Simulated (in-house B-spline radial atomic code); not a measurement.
**Rn³⁺: excited configurations**

Aim: the energies of several excited configurations of Rn³⁺ above a reference configuration, each from its own self-consistent run.

Method: scalar-relativistic (spin-free one-electron X2C) LC-wPBE, spin-polarised, spherical density, exact exchange averaged over the configuration, Fermi nucleus, basis-set limit. Code: in-house B-spline radial atomic code version 1.

**1. The atom as given**

| Item | Value |
| --- | --- |
| element | radon (Z = 86) |
| charge | +3 |
| electrons | 83 |
| configuration | [Xe] 4f14 5d10 6s2 6p3 |
| Hamiltonian | scalar-relativistic (X2C) |
| nucleus | Fermi, rms radius 5.691 fm |

Outer shells as boxes (Hund's rule):

[Xe] 4f14 5d10 6s2 6p3
```
[Xe] core
4f [↑↓][↑↓][↑↓][↑↓][↑↓][↑↓][↑↓]
5d [↑↓][↑↓][↑↓][↑↓][↑↓]
6s [↑↓]
6p [↑ ][↑ ][↑ ]
```

Where spins are not typed, each open shell is filled with up spins first.

**2. Reference run**

The run's settings:

```ini
Z = 86
electrons = 83.0
configuration = [Xe] 4f14 5d10 6s2 6p3
hamiltonian = x2c
method = lc_wpbe
spin_polarised = True
nucleus = fermi
rms_radius = 5.6915
mass_number = 222
atomic_mass = 222.017576017
speed_of_light = 137.035999084
exact_exchange = averaged over the configuration
```

Run with:

```console
python run_scf.py task.json out
```

The settings of every run stand in task.json; they run in order.

Results of the run (chosen fields of its result record, rounded):

```text
{
  "status": "converged",
  "scf [iteration, energy, orbital gradient]": [
    [1, -23558.3943976, 1.07],
    [2, -23560.2524419, 0.0833],
    [3, -23560.3543982, 0.0322],
    [4, -23560.3647016, 0.0141],
    [5, -23560.3661419, 0.00253],
    [6, -23560.3662856, 0.000405],
    [7, -23560.3662899, 8.28e-05],
    [8, -23560.36629, 2.18e-05],
    [9, -23560.36629, 2.71e-06],
    [10, -23560.36629, 3.83e-07]
  ],
  "energy [hartree]": {"total": -23560.36629, "kinetic": 27949.79356, "nuclear": -59985.5115003, "coulomb": 8904.30819529, "exact_exchange": -18.2764688582, "xc": -410.680076174},
  "orbitals [hartree, bohr; first row names the columns]": [
    ["name", "occ", "eps", "<r>", "<r^2>", "<1/r>", "r_max"],
    ["1s up", 1.0, -3609.1545, 0.014143, 0.00028581, 123.89, 0.0080839],
    ["1s down", 1.0, -3609.1514, 0.014143, 0.00028581, 123.89, 0.0080839],
    ["2s up", 1.0, -658.16598, 0.062304, 0.004668, 29.374, 0.053214],
    ["2s down", 1.0, -658.16486, 0.062304, 0.004668, 29.374, 0.053214],
    ["2p up", 3.0, -561.85539, 0.057253, 0.0040302, 22.647, 0.044127],
    ["2p down", 3.0, -561.8531, 0.057254, 0.0040302, 22.647, 0.044127],
    ["3s up", 1.0, -162.50152, 0.16253, 0.030379, 10.46, 0.15093],
    ["3s down", 1.0, -162.49973, 0.16253, 0.030379, 10.46, 0.15093],
    ["3p up", 3.0, -135.10446, 0.16491, 0.031662, 8.7002, 0.15144],
    ["3p down", 3.0, -135.10238, 0.16491, 0.031662, 8.7002, 0.15144],
    ["3d up", 5.0, -107.28146, 0.15052, 0.026508, 7.961, 0.12379],
    ["3d down", 5.0, -107.27957, 0.15052, 0.026508, 7.961, 0.12379],
    ["4s up", 1.0, -39.798385, 0.35661, 0.14369, 4.381, 0.33811],
    ["4s down", 1.0, -39.795451, 0.35661, 0.14368, 4.381, 0.33812],
    ["4p up", 3.0, -30.764227, 0.38036, 0.1645, 3.7418, 0.35708],
    ["4p down", 3.0, -30.761121, 0.38034, 0.16448, 3.7419, 0.35709],
    ["4d up", 5.0, -20.40116, 0.39887, 0.18345, 3.3262, 0.36269],
    ["4d down", 5.0, -20.397587, 0.39884, 0.18341, 3.3265, 0.36269],
    ["5s up", 1.0, -8.7465648, 0.77042, 0.66413, 1.8483, 0.72157],
    ["5s down", 1.0, -8.7375833, 0.77048, 0.66411, 1.8478, 0.72173],
    ["5p up", 3.0, -6.0928863, 0.86938, 0.85012, 1.5573, 0.79971],
    ["5p down", 3.0, -6.084054, 0.86912, 0.8492, 1.557, 0.8002],
    ["4f up", 7.0, -9.3145017, 0.40744, 0.19657, 2.9494, 0.32112],
    ["4f down", 7.0, -9.3104925, 0.40736, 0.19649, 2.9498, 0.32112],
    ["5d up", 5.0, -3.0381763, 1.0751, 1.3222, 1.224, 0.93534],
    ["5d down", 5.0, -3.0183524, 1.0648, 1.2932, 1.2337, 0.93412],
    ["6s up", 1.0, -2.1164136, 1.8046, 3.6321, 0.72583, 1.6394],
    ["6s down", 1.0, -1.9661086, 1.7673, 3.4901, 0.74782, 1.6081],
    ["6p up", 3.0, -1.4718084, 2.1379, 5.1013, 0.59774, 1.9378]
  ],
  "sum_r [bohr^k]": {"-1": 729.5182, "1": 43.4449, "2": 48.33919}
}
```

Run time: 1.9 s. Hardware: 1 thread, shared host.

**3. Configuration [Kr] 4d9 4f14 5s2 5p6 5d10 6s2 6p3 7f1**

The settings differ from step 2 so:

```diff
@@ -2,3 +2,3 @@
 electrons = 83.0
-configuration = [Xe] 4f14 5d10 6s2 6p3
+configuration = [Kr] 4d9 4f14 5s2 5p6 5d10 6s2 6p3 7f1
 hamiltonian = x2c
```

From the record:

```text
{
  "status": "converged",
  "iterations": 10,
  "energy [hartree]": {"total": -23539.8410395, "kinetic": 27930.3682163, "nuclear": -59855.7834366, "coulomb": 8812.22914329, "exact_exchange": -17.8576688099, "xc": -408.797293723},
  "orbitals [hartree, bohr; first row names the columns]": [
    ["name", "occ", "eps", "<r>"],
    ["1s up", 1.0, -3610.6877, 0.014143],
    ["1s down", 1.0, -3610.6837, 0.014143],
    ["2s up", 1.0, -659.72123, 0.062302],
    ["2s down", 1.0, -659.68355, 0.0623],
    ["2p up", 3.0, -563.41298, 0.057251],
    ["2p down", 3.0, -563.3804, 0.057249],
    ["3s up", 1.0, -163.90386, 0.1625],
    ["3s down", 1.0, -163.88708, 0.16249],
    ["3p up", 3.0, -136.50649, 0.16486],
    ["3p down", 3.0, -136.48767, 0.16485],
    ["3d up", 5.0, -108.70974, 0.15044],
    ["3d down", 5.0, -108.67886, 0.15045],
    ["4s up", 1.0, -41.05771, 0.35574],
    ["4s down", 1.0, -40.98941, 0.35576],
    ["4p up", 3.0, -31.992615, 0.379],
    ["4p down", 3.0, -31.924571, 0.37906],
    ["4d up", 5.0, -21.606197, 0.39648],
    ["4d down", 4.0, -21.539498, 0.39664],
    ["4f up", 7.0, -10.500957, 0.40202],
    ["4f down", 7.0, -10.443382, 0.40221],
    ["5s up", 1.0, -9.5164724, 0.76039],
    ["5s down", 1.0, -9.4915737, 0.76105],
    ["5p up", 3.0, -6.7944813, 0.85384],
    ["5p down", 3.0, -6.7737891, 0.85421],
    ["5d up", 5.0, -3.6398078, 1.0374],
    ["5d down", 5.0, -3.6118385, 1.0296],
    ["6s up", 1.0, -2.5083691, 1.7224],
    ["6s down", 1.0, -2.3500537, 1.6938],
    ["6p up", 3.0, -1.8031877, 2.0096],
    ["7f up", 1.0, -0.29151398, 8.9675]
  ],
  "sum_r [bohr^k]": {"-1": 728.0146, "1": 50.89242, "2": 135.7634},
  "energy_minus_base [hartree]": 20.5252504
}
```

It took 2 s on 1 thread, shared host.

energy_minus_base is the energy less that of the reference run.

**4. Run with [Xe] 4f14 5d10 6s2 6p2 7s1**

The settings differ from step 3 so:

```diff
@@ -2,3 +2,3 @@
 electrons = 83.0
-configuration = [Kr] 4d9 4f14 5s2 5p6 5d10 6s2 6p3 7f1
+configuration = [Xe] 4f14 5d10 6s2 6p2 7s1
 hamiltonian = x2c
```

From the record:

```text
{
  "status": "converged",
  "iterations": 11,
  "energy [hartree]": {"total": -23559.7037388, "kinetic": 27949.3094144, "nuclear": -59971.2438734, "coulomb": 8890.77375858, "exact_exchange": -18.0466681194, "xc": -410.496370192},
  "orbitals [hartree, bohr; first row names the columns]": [
    ["name", "occ", "eps", "<r>"],
    ["1s up", 1.0, -3609.3239, 0.014143],
    ["1s down", 1.0, -3609.3212, 0.014143],
    ["2s up", 1.0, -658.33291, 0.062304],
    ["2s down", 1.0, -658.33185, 0.062304],
    ["2p up", 3.0, -562.02248, 0.057253],
    ["2p down", 3.0, -562.02064, 0.057253],
    ["3s up", 1.0, -162.6668, 0.16253],
    ["3s down", 1.0, -162.66527, 0.16253],
    ["3p up", 3.0, -135.26973, 0.16491],
    ["3p down", 3.0, -135.26801, 0.16491],
    ["3d up", 5.0, -107.44673, 0.15052],
    ["3d down", 5.0, -107.44515, 0.15052],
    ["4s up", 1.0, -39.962477, 0.35661],
    ["4s down", 1.0, -39.959997, 0.35661],
    ["4p up", 3.0, -30.92822, 0.38035],
    ["4p down", 3.0, -30.925566, 0.38034],
    ["4d up", 5.0, -20.564951, 0.39886],
    ["4d down", 5.0, -20.561901, 0.39883],
    ["5s up", 1.0, -8.90674, 0.77034],
    ["5s down", 1.0, -8.8992753, 0.77035],
    ["5p up", 3.0, -6.2527927, 0.86957],
    ["5p down", 3.0, -6.2448438, 0.86885],
    ["4f up", 7.0, -9.4780794, 0.40739],
    ["4f down", 7.0, -9.474686, 0.40733],
    ["5d up", 5.0, -3.1934677, 1.0701],
    ["5d down", 5.0, -3.1767409, 1.0629],
    ["6s up", 1.0, -2.2139659, 1.7651],
    ["6s down", 1.0, -2.1046076, 1.7474],
    ["6p up", 2.0, -1.5696362, 2.1149],
    ["7s up", 1.0, -0.84184396, 3.7069]
  ],
  "sum_r [bohr^k]": {"-1": 729.354, "1": 44.87319, "2": 57.92318},
  "energy_minus_base [hartree]": 0.662551201
}
```

It took 2.1 s on 1 thread, shared host.

**5. Run with [Kr] 4d10 4f14 5s2 5p5 5d10 6s2 6p4**

The settings differ from step 4 so:

```diff
@@ -2,3 +2,3 @@
 electrons = 83.0
-configuration = [Xe] 4f14 5d10 6s2 6p2 7s1
+configuration = [Kr] 4d10 4f14 5s2 5p5 5d10 6s2 6p4
 hamiltonian = x2c
```

From the record:

```text
{
  "status": "converged",
  "iterations": 10,
  "energy [hartree]": {"total": -23555.6227475, "kinetic": 27944.4314788, "nuclear": -59947.6280723, "coulomb": 8875.5153663, "exact_exchange": -17.8739498892, "xc": -410.067570397},
  "orbitals [hartree, bohr; first row names the columns]": [
    ["name", "occ", "eps", "<r>"],
    ["1s up", 1.0, -3609.5949, 0.014143],
    ["1s down", 1.0, -3609.5854, 0.014143],
    ["2s up", 1.0, -658.57413, 0.062304],
    ["2s down", 1.0, -658.56926, 0.062304],
    ["2p up", 3.0, -562.26682, 0.057252],
    ["2p down", 3.0, -562.25873, 0.057253],
    ["3s up", 1.0, -162.89512, 0.16253],
    ["3s down", 1.0, -162.88911, 0.16253],
    ["3p up", 3.0, -135.49851, 0.1649],
    ["3p down", 3.0, -135.49159, 0.1649],
    ["3d up", 5.0, -107.67542, 0.15051],
    ["3d down", 5.0, -107.66866, 0.15051],
    ["4s up", 1.0, -40.182247, 0.35657],
    ["4s down", 1.0, -40.172143, 0.35656],
    ["4p up", 3.0, -31.146682, 0.38029],
    ["4p down", 3.0, -31.136422, 0.38026],
    ["4d up", 5.0, -20.782127, 0.39874],
    ["4d down", 5.0, -20.770224, 0.3986],
    ["4f up", 7.0, -9.6936298, 0.40697],
    ["4f down", 7.0, -9.6794583, 0.40659],
    ["5s up", 1.0, -9.0791524, 0.76679],
    ["5s down", 1.0, -9.0212388, 0.76672],
    ["5p up", 3.0, -6.3986304, 0.86189],
    ["5p down", 2.0, -6.3502728, 0.8628],
    ["5d up", 5.0, -3.28769, 1.0507],
    ["5d down", 5.0, -3.2379102, 1.0489],
    ["6s up", 1.0, -2.2107942, 1.7571],
    ["6s down", 1.0, -2.1061586, 1.7395],
    ["6p up", 3.0, -1.5314859, 2.0774],
    ["6p down", 1.0, -1.4653794, 2.0896]
  ],
  "sum_r [bohr^k]": {"-1": 729.0794, "1": 44.15364, "2": 50.61708},
  "energy_minus_base [hartree]": 4.74354248
}
```

It took 1.9 s on 1 thread, shared host.

**6. Run with [Kr] 4d9 4f14 5s2 5p6 5d10 6s2 6p3 6d1**

The settings differ from step 5 so:

```diff
@@ -2,3 +2,3 @@
 electrons = 83.0
-configuration = [Kr] 4d10 4f14 5s2 5p5 5d10 6s2 6p4
+configuration = [Kr] 4d9 4f14 5s2 5p6 5d10 6s2 6p3 6d1
 hamiltonian = x2c
```

From the record:

```text
{
  "status": "converged",
  "iterations": 10,
  "energy [hartree]": {"total": -23540.4683702, "kinetic": 27930.9042987, "nuclear": -59874.8145537, "coulomb": 8830.25244019, "exact_exchange": -17.8832766651, "xc": -408.927278724},
  "orbitals [hartree, bohr; first row names the columns]": [
    ["name", "occ", "eps", "<r>"],
    ["1s up", 1.0, -3610.4652, 0.014143],
    ["1s down", 1.0, -3610.4614, 0.014143],
    ["2s up", 1.0, -659.49757, 0.062302],
    ["2s down", 1.0, -659.45923, 0.0623],
    ["2p up", 3.0, -563.18918, 0.057251],
    ["2p down", 3.0, -563.15616, 0.057249],
    ["3s up", 1.0, -163.68186, 0.1625],
    ["3s down", 1.0, -163.66509, 0.16249],
    ["3p up", 3.0, -136.28452, 0.16486],
    ["3p down", 3.0, -136.26569, 0.16485],
    ["3d up", 5.0, -108.48756, 0.15044],
    ["3d down", 5.0, -108.45639, 0.15045],
    ["4s up", 1.0, -40.837053, 0.35574],
    ["4s down", 1.0, -40.768457, 0.35577],
    ["4p up", 3.0, -31.772044, 0.379],
    ["4p down", 3.0, -31.703739, 0.37906],
    ["4d up", 5.0, -21.38573, 0.39649],
    ["4d down", 4.0, -21.318686, 0.39665],
    ["4f up", 7.0, -10.280714, 0.40205],
    ["4f down", 7.0, -10.222767, 0.40223],
    ["5s up", 1.0, -9.2996593, 0.76046],
    ["5s down", 1.0, -9.2733038, 0.76118],
    ["5p up", 3.0, -6.5781961, 0.85389],
    ["5p down", 3.0, -6.5565016, 0.85444],
    ["5d up", 5.0, -3.4240372, 1.0381],
    ["5d down", 5.0, -3.3962345, 1.0304],
    ["6s up", 1.0, -2.3061881, 1.7419],
    ["6s down", 1.0, -2.1426577, 1.7035],
    ["6p up", 3.0, -1.6235184, 2.053],
    ["6d up", 1.0, -0.90824412, 2.8121]
  ],
  "sum_r [bohr^k]": {"-1": 728.2356, "1": 44.90495, "2": 54.12485},
  "energy_minus_base [hartree]": 19.8979198
}
```

Run time: 1.9 s. Hardware: 1 thread, shared host.

**7. Run with [Xe] 4f14 5d10 6s2 6p2 7p1**

The settings differ from step 6 so:

```diff
@@ -2,3 +2,3 @@
 electrons = 83.0
-configuration = [Kr] 4d9 4f14 5s2 5p6 5d10 6s2 6p3 6d1
+configuration = [Xe] 4f14 5d10 6s2 6p2 7p1
 hamiltonian = x2c
```

From the record:

```text
{
  "status": "converged",
  "iterations": 10,
  "energy [hartree]": {"total": -23559.5312385, "kinetic": 27948.9787494, "nuclear": -59967.4792642, "coulomb": 8887.3830437, "exact_exchange": -17.9342652834, "xc": -410.479502126},
  "orbitals [hartree, bohr; first row names the columns]": [
    ["name", "occ", "eps", "<r>"],
    ["1s up", 1.0, -3609.3645, 0.014143],
    ["1s down", 1.0, -3609.362, 0.014143],
    ["2s up", 1.0, -658.37309, 0.062304],
    ["2s down", 1.0, -658.37216, 0.062304],
    ["2p up", 3.0, -562.06263, 0.057253],
    ["2p down", 3.0, -562.06078, 0.057253],
    ["3s up", 1.0, -162.70711, 0.16253],
    ["3s down", 1.0, -162.70566, 0.16253],
    ["3p up", 3.0, -135.31004, 0.16491],
    ["3p down", 3.0, -135.30836, 0.16491],
    ["3d up", 5.0, -107.48704, 0.15052],
    ["3d down", 5.0, -107.48551, 0.15052],
    ["4s up", 1.0, -40.00274, 0.35661],
    ["4s down", 1.0, -40.000361, 0.35661],
    ["4p up", 3.0, -30.968432, 0.38035],
    ["4p down", 3.0, -30.965911, 0.38034],
    ["4d up", 5.0, -20.605131, 0.39886],
    ["4d down", 5.0, -20.602233, 0.39882],
    ["5s up", 1.0, -8.9466099, 0.77032],
    ["5s down", 1.0, -8.9392374, 0.77033],
    ["5p up", 3.0, -6.2921666, 0.86942],
    ["5p down", 3.0, -6.284685, 0.8688],
    ["4f up", 7.0, -9.5182601, 0.40739],
    ["4f down", 7.0, -9.5150106, 0.40733],
    ["5d up", 5.0, -3.2324246, 1.0701],
    ["5d down", 5.0, -3.2161665, 1.0626],
    ["6s up", 1.0, -2.2501323, 1.7648],
    ["6s down", 1.0, -2.1413599, 1.7442],
    ["6p up", 2.0, -1.6019703, 2.0784],
    ["7p up", 1.0, -0.66948315, 4.493]
  ],
  "sum_r [bohr^k]": {"-1": 729.309, "1": 45.58022, "2": 64.49656},
  "energy_minus_base [hartree]": 0.835051537
}
```

Run time: 2 s. Hardware: 1 thread, shared host.

**8. Run with [Kr] 4d10 4f14 5s2 5p5 5d10 6s2 6p3 7p1**

The settings differ from step 7 so:

```diff
@@ -2,3 +2,3 @@
 electrons = 83.0
-configuration = [Xe] 4f14 5d10 6s2 6p2 7p1
+configuration = [Kr] 4d10 4f14 5s2 5p5 5d10 6s2 6p3 7p1
 hamiltonian = x2c
```

From the record:

```text
{
  "status": "converged",
  "iterations": 10,
  "energy [hartree]": {"total": -23554.8141121, "kinetic": 27943.6442221, "nuclear": -59929.7832188, "coulomb": 8859.10946801, "exact_exchange": -17.8573536066, "xc": -409.927229878},
  "orbitals [hartree, bohr; first row names the columns]": [
    ["name", "occ", "eps", "<r>"],
    ["1s up", 1.0, -3609.8039, 0.014143],
    ["1s down", 1.0, -3609.7927, 0.014143],
    ["2s up", 1.0, -658.77955, 0.062304],
    ["2s down", 1.0, -658.77402, 0.062304],
    ["2p up", 3.0, -562.47281, 0.057252],
    ["2p down", 3.0, -562.46346, 0.057253],
    ["3s up", 1.0, -163.09924, 0.16253],
    ["3s down", 1.0, -163.09226, 0.16253],
    ["3p up", 3.0, -135.70272, 0.1649],
    ["3p down", 3.0, -135.69468, 0.1649],
    ["3d up", 5.0, -107.87957, 0.15051],
    ["3d down", 5.0, -107.87177, 0.15051],
    ["4s up", 1.0, -40.385546, 0.35657],
    ["4s down", 1.0, -40.373816, 0.35656],
    ["4p up", 3.0, -31.349893, 0.38029],
    ["4p down", 3.0, -31.337905, 0.38025],
    ["4d up", 5.0, -20.985273, 0.39874],
    ["4d down", 5.0, -20.971385, 0.39857],
    ["4f up", 7.0, -9.896711, 0.40695],
    ["4f down", 7.0, -9.8803264, 0.40653],
    ["5s up", 1.0, -9.2800817, 0.76665],
    ["5s down", 1.0, -9.2171626, 0.76657],
    ["5p up", 3.0, -6.5985489, 0.86168],
    ["5p down", 2.0, -6.545084, 0.8623],
    ["5d up", 5.0, -3.4861719, 1.0495],
    ["5d down", 5.0, -3.4262627, 1.0439],
    ["6s up", 1.0, -2.3920745, 1.731],
    ["6s down", 1.0, -2.2273218, 1.7063],
    ["6p up", 3.0, -1.6915833, 2.0246],
    ["7p up", 1.0, -0.68407018, 4.3843]
  ],
  "sum_r [bohr^k]": {"-1": 728.8725, "1": 46.19658, "2": 65.81196},
  "energy_minus_base [hartree]": 5.5521779
}
```

Wall time 2 s (1 thread, shared host).

**9. Energies above the reference**

| net move | configuration | 2|M_S|+1 | energy above the reference (eV) | largest <r> (bohr) |
| --- | --- | --- | --- | --- |
| 6p → 7s | [Xe] 4f14 5d10 6s2 6p2 7s1 | 4 | 18.029 | 3.71 |
| 6p → 7p | [Xe] 4f14 5d10 6s2 6p2 7p1 | 4 | 22.723 | 4.49 |
| 5p → 6p | [Kr] 4d10 4f14 5s2 5p5 5d10 6s2 6p4 | 4 | 129.08 | 2.09 |
| 5p → 7p | [Kr] 4d10 4f14 5s2 5p5 5d10 6s2 6p3 7p1 | 6 | 151.08 | 4.38 |
| 4d → 6d | [Kr] 4d9 4f14 5s2 5p6 5d10 6s2 6p3 6d1 | 6 | 541.45 | 2.81 |
| 4d → 7f | [Kr] 4d9 4f14 5s2 5p6 5d10 6s2 6p3 7f1 | 6 | 558.52 | 8.97 |

**Reading.** The energies run from 18.029 eV (6p → 7s) to 558.52 eV (4d → 7f). 4 of them lie more than 60 % above minus the reference's highest level (40.050 eV), in the range where a state can decay by emitting an electron. Two partly filled shells share a symmetry and can mix in the average, which may lower the energy, for: 6p → 7p; 5p → 6p. The reference has 2|M_S|+1 = 4; 3 of the configurations differ from it in spin. These are spherical averages at the typed spins, not spectroscopic levels.
